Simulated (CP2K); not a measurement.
**C2H3NSi (SMILES N#C[C][SiH3]): PM3**

Aim: the vertical ionisation energy of C2H3NSi at PM3, from 2 runs. 

The calculation is run with CP2K 2026.2.

3 further runs of the same task are left out: 1 that didn't finish, 2 set aside as unsound or not needed.

### 1 The system as given

C2H3NSi has 7 atoms, charge 0, and is taken as a triplet. As SMILES, `N#C[C][SiH3]`. The shape is that of a GFN2-xTB optimisation.

Bond lengths: N1–C2 1.188 Å, C2–C3 1.292 Å, C3–Si4 1.827 Å, Si4–H5 1.465 Å, Si4–H6 1.465 Å, Si4–H7 1.465 Å. Angles: N1–C2–C3 179.8°, C2–C3–Si4 179.5°, C3–Si4–H5 107.6°, C3–Si4–H6 107.6°, C3–Si4–H7 107.5°, H5–Si4–H6 111.3°, H5–Si4–H7 111.3°, H6–Si4–H7 111.3°.

### 2 Energy and gradient at PM3

File qs.inp:

```
&GLOBAL
    PROJECT qs
    RUN_TYPE ENERGY_FORCE
    PRINT_LEVEL MEDIUM
&END GLOBAL

&FORCE_EVAL
    METHOD Quickstep
    &DFT
        MULTIPLICITY 3
        SPIN_POLARIZED T
        &QS
            METHOD PM3
            EPS_DEFAULT 1.0E-10
            &SE
                &COULOMB
                    CUTOFF [angstrom] 50
                    RC_RANGE [angstrom] 0
                &END COULOMB
                &EXCHANGE
                    CUTOFF [angstrom] 50
                    RC_RANGE [angstrom] 0
                &END EXCHANGE
            &END SE
        &END QS
        &POISSON
            PERIODIC NONE
            POISSON_SOLVER ANALYTIC
        &END POISSON
        &SCF
            SCF_GUESS ATOMIC
            EPS_SCF 1.0E-06
            MAX_SCF 50
            &OT
                MINIMIZER DIIS
                PRECONDITIONER FULL_SINGLE_INVERSE
            &END OT
            &OUTER_SCF
                EPS_SCF 1.0E-06
                MAX_SCF 10
            &END OUTER_SCF
        &END SCF
        &PRINT
            &MOMENTS
                PERIODIC F
                REFERENCE COM
                MAX_MOMENT 1
            &END MOMENTS
            &MO_CUBES
                NLUMO 5
                NHOMO -1
                WRITE_CUBE F
            &END MO_CUBES
            &HIRSHFELD OFF
            &END HIRSHFELD
        &END PRINT
    &END DFT
    &SUBSYS
        &CELL
            ABC 15.3 15.8 15.3
            PERIODIC NONE
        &END CELL
        &COORD
            N      1.767780    -2.046510     1.663930
            C      1.105540    -1.279570     1.043060
            C      0.389550    -0.442360     0.367860
            Si    -0.630420     0.729400    -0.593680
            H      0.271350     1.723710    -1.179810
            H     -1.580440     1.353400     0.330650
            H     -1.323360    -0.038070    -1.632000
        &END COORD
        &TOPOLOGY
            &CENTER_COORDINATES
            &END CENTER_COORDINATES
        &END TOPOLOGY
    &END SUBSYS
    &PRINT
        &FORCES ON
        &END FORCES
    &END PRINT
&END FORCE_EVAL
```

Command:

```bash
$ OMP_NUM_THREADS=1 cp2k.psmp qs.inp > qs.out
```

The log of the run, shortened:

```text
CP2K| version string:                                       CP2K version 2026.2
[...]
 GLOBAL| Method name                                                        CP2K
[...]
 GLOBAL| Run type                                                   ENERGY_FORCE
[...]
                             - Atoms:                                          7
[...]
                             - Spherical basis functions:                     19
[...]
 Number of electrons:                                                         11
[...]
     1 OT DIIS     0.80E-01    0.0     0.17162567       -15.1556270663 -1.52E+01
[...]
    48 OT DIIS     0.80E-01    0.0     0.00000089       -18.9035091437 -1.39E-10
  *** SCF run converged in    48 steps ***
  Core-core repulsion energy [eV]:                            866.91328693369201
  Core Hamiltonian energy [eV]:                              -774.94850511645348
  Two-electron integral energy [eV]:                        -1212.71085072678807
  Electronic energy [eV]:                                   -1381.30393047984762
  Total energy [eV]:                                         -514.39064354615550
  Atomic reference energy [eV]:                               518.28121628981705
  Heat of formation [kcal/mol]:                                89.71874595708897
[...]
 SE_DIPOLE| Moment [Debye]          2.13661739      -2.46580987       2.00845427
 SE_DIPOLE| Derivative [a.u.]       0.00000000       0.00000000       0.00000000
 *** WARNING in qs_scf_post_se.F:140 :: Printing of MO cube files not ***
 *** implemented for Semi-Empirical method.                           ***
 ENERGY| Total FORCE_EVAL ( QS ) energy [hartree]            -18.903509143876551
 FORCES| Atomic forces [hartree/bohr]
 FORCES|   Atom     x               y               z               |f|
 FORCES|      1  1.24915026E-02 -1.46887275E-02  1.18349734E-02   2.26243884E-02
 FORCES|      2  1.33165193E-02 -1.51742346E-02  1.23933157E-02   2.36892667E-02
 FORCES|      3 -4.47184282E-02  5.15326595E-02 -4.20203827E-02   8.01315505E-02
 FORCES|      4  2.33431462E-02 -2.68991559E-02  2.20199571E-02   4.18729695E-02
 FORCES|      5  3.79224773E-03  4.99942206E-03 -3.06316423E-03   6.98271716E-03
 FORCES|      6 -4.70246922E-03  3.23058728E-03  3.87274747E-03   6.89551187E-03
 FORCES|      7 -3.52251848E-03 -3.00055084E-03 -5.03744669E-03   6.84012507E-03
 FORCES| Sum    -1.24900090E-16 -2.35922393E-16 -1.52655666E-16
 FORCES| Total atomic force                                       3.07511236E-16
[...]
```

It took 2.4 s on 1 thread of Arm Neoverse N1, shared host; peak memory 0.14 GiB.

### 3 The doublet cation, same level

File qs.inp:

```
&FORCE_EVAL
 METHOD Quickstep
 &DFT
  CHARGE 1
  MULTIPLICITY 2
  LSD T
  &QS
   METHOD PM3
   EPS_DEFAULT 1.0E-10
   &SE
    &COULOMB
     CUTOFF [angstrom] 50
     RC_RANGE [angstrom] 0
    &END COULOMB
    &EXCHANGE
     CUTOFF [angstrom] 50
     RC_RANGE [angstrom] 0
    &END EXCHANGE
   &END SE
  &END QS
  # cluster boundary conditions
  &POISSON
   PERIODIC NONE
   POISSON_SOLVER ANALYTIC
  &END POISSON
  &SCF
   SCF_GUESS ATOMIC
   EPS_SCF 1.0E-06
   MAX_SCF 40
   &OT
    MINIMIZER DIIS
    PRECONDITIONER FULL_ALL
   &END OT
   &OUTER_SCF
    EPS_SCF 1.0E-06
    MAX_SCF 8
   &END OUTER_SCF
  &END SCF
  &PRINT
   &MOMENTS
    PERIODIC F
    REFERENCE COM
    MAX_MOMENT 1
   &END MOMENTS
   &MO_CUBES
    NLUMO 3
    NHOMO -1
    WRITE_CUBE F
   &END MO_CUBES
   &HIRSHFELD OFF
   &END HIRSHFELD
  &END PRINT
 &END DFT
 &SUBSYS
  # vacuum box
  &CELL
   ABC 15.3 15.8 15.3
   PERIODIC NONE
  &END CELL
  &COORD
   N      1.767780    -2.046510     1.663930
   C      1.105540    -1.279570     1.043060
   C      0.389550    -0.442360     0.367860
   Si    -0.630420     0.729400    -0.593680
   H      0.271350     1.723710    -1.179810
   H     -1.580440     1.353400     0.330650
   H     -1.323360    -0.038070    -1.632000
  &END COORD
  &TOPOLOGY
   &CENTER_COORDINATES
   &END CENTER_COORDINATES
  &END TOPOLOGY
 &END SUBSYS
 &PRINT
  &FORCES ON
  &END FORCES
 &END PRINT
&END FORCE_EVAL

&GLOBAL
 PROJECT qs
 RUN_TYPE ENERGY_FORCE
 PRINT_LEVEL MEDIUM
&END GLOBAL
```

Command:

```bash
$ OMP_NUM_THREADS=1 cp2k.psmp -i qs.inp -o qs.out
```

The log of the run, shortened:

```text
CP2K| version string:                                       CP2K version 2026.2
[...]
 GLOBAL| Method name                                                        CP2K
[...]
 GLOBAL| Run type                                                   ENERGY_FORCE
[...]
                             - Atoms:                                          7
[...]
                             - Spherical basis functions:                     19
[...]
 Number of electrons:                                                         10
[...]
     1 OT DIIS     0.15E+00    0.0     0.21145053       -14.7610966003 -1.48E+01
[...]
    11 OT DIIS     0.15E+00    0.0     0.00000052       -18.5571739928 -5.42E-10
  *** SCF run converged in    11 steps ***
  Core-core repulsion energy [eV]:                            866.91328693369201
  Core Hamiltonian energy [eV]:                              -739.26746155376475
  Two-electron integral energy [eV]:                        -1265.22442037995052
  Electronic energy [eV]:                                   -1371.87967174373989
  Total energy [eV]:                                         -504.96638481004805
  Atomic reference energy [eV]:                               518.28121628981705
  Heat of formation [kcal/mol]:                               307.04733254019112
[...]
 SE_DIPOLE| Moment [Debye]          0.81469769      -0.90334018       1.00548786
 SE_DIPOLE| Derivative [a.u.]       0.00000000       0.00000000       0.00000000
[...]
 ENERGY| Total FORCE_EVAL ( QS ) energy [hartree]            -18.557173992840578
 FORCES| Atomic forces [hartree/bohr]
 FORCES|   Atom     x               y               z               |f|
 FORCES|      1  9.57952700E-03 -1.14038883E-02  9.13264533E-03   1.74705814E-02
 FORCES|      2  1.72500558E-02 -1.92227221E-02  1.61726864E-02   3.04734845E-02
 FORCES|      3 -4.23505888E-02  4.76579613E-02 -4.15007441E-02   7.60734212E-02
 FORCES|      4  1.31989835E-02 -1.36566506E-02  1.74820217E-02   2.58135304E-02
 FORCES|      5  5.12123504E-03  1.10078698E-03 -2.32511910E-03   5.73105218E-03
 FORCES|      6 -2.69229916E-03  4.38101746E-04  4.16860359E-03   4.98173301E-03
 FORCES|      7 -1.06913339E-04 -4.91358904E-03 -3.13009379E-03   5.82685806E-03
 FORCES| Sum     2.28983499E-16 -6.59194921E-16 -1.59594560E-16
 FORCES| Total atomic force                                       7.15850410E-16
[...]
```

It took 1.5 s on 1 thread of Arm Neoverse N1, shared host; peak memory 0.14 GiB.

### 4 What came out

Level: PM3.

| quantity | value |
| --- | --- |
| triplet C2H3NSi: total energy | -18.90351 Eh |
| triplet C2H3NSi: dipole moment | 3.83 D |
| triplet C2H3NSi: heat of formation at this unrelaxed shape | 89.7 kcal/mol |
| triplet C2H3NSi: largest force on an atom | 4.121 eV/Å |
| doublet cation: total energy | -18.55717 Eh |
| doublet cation: heat of formation at this unrelaxed shape | 307.0 kcal/mol |
| doublet cation: largest force on an atom | 3.912 eV/Å |
| vertical ionisation energy (to the doublet cation) | 9.424 eV |

Removing an electron at fixed nuclei costs 9.42 eV (217 kcal/mol). The largest force (triplet C2H3NSi) is 4.12 eV/Å: the shape isn't a stationary point for this species at this level.
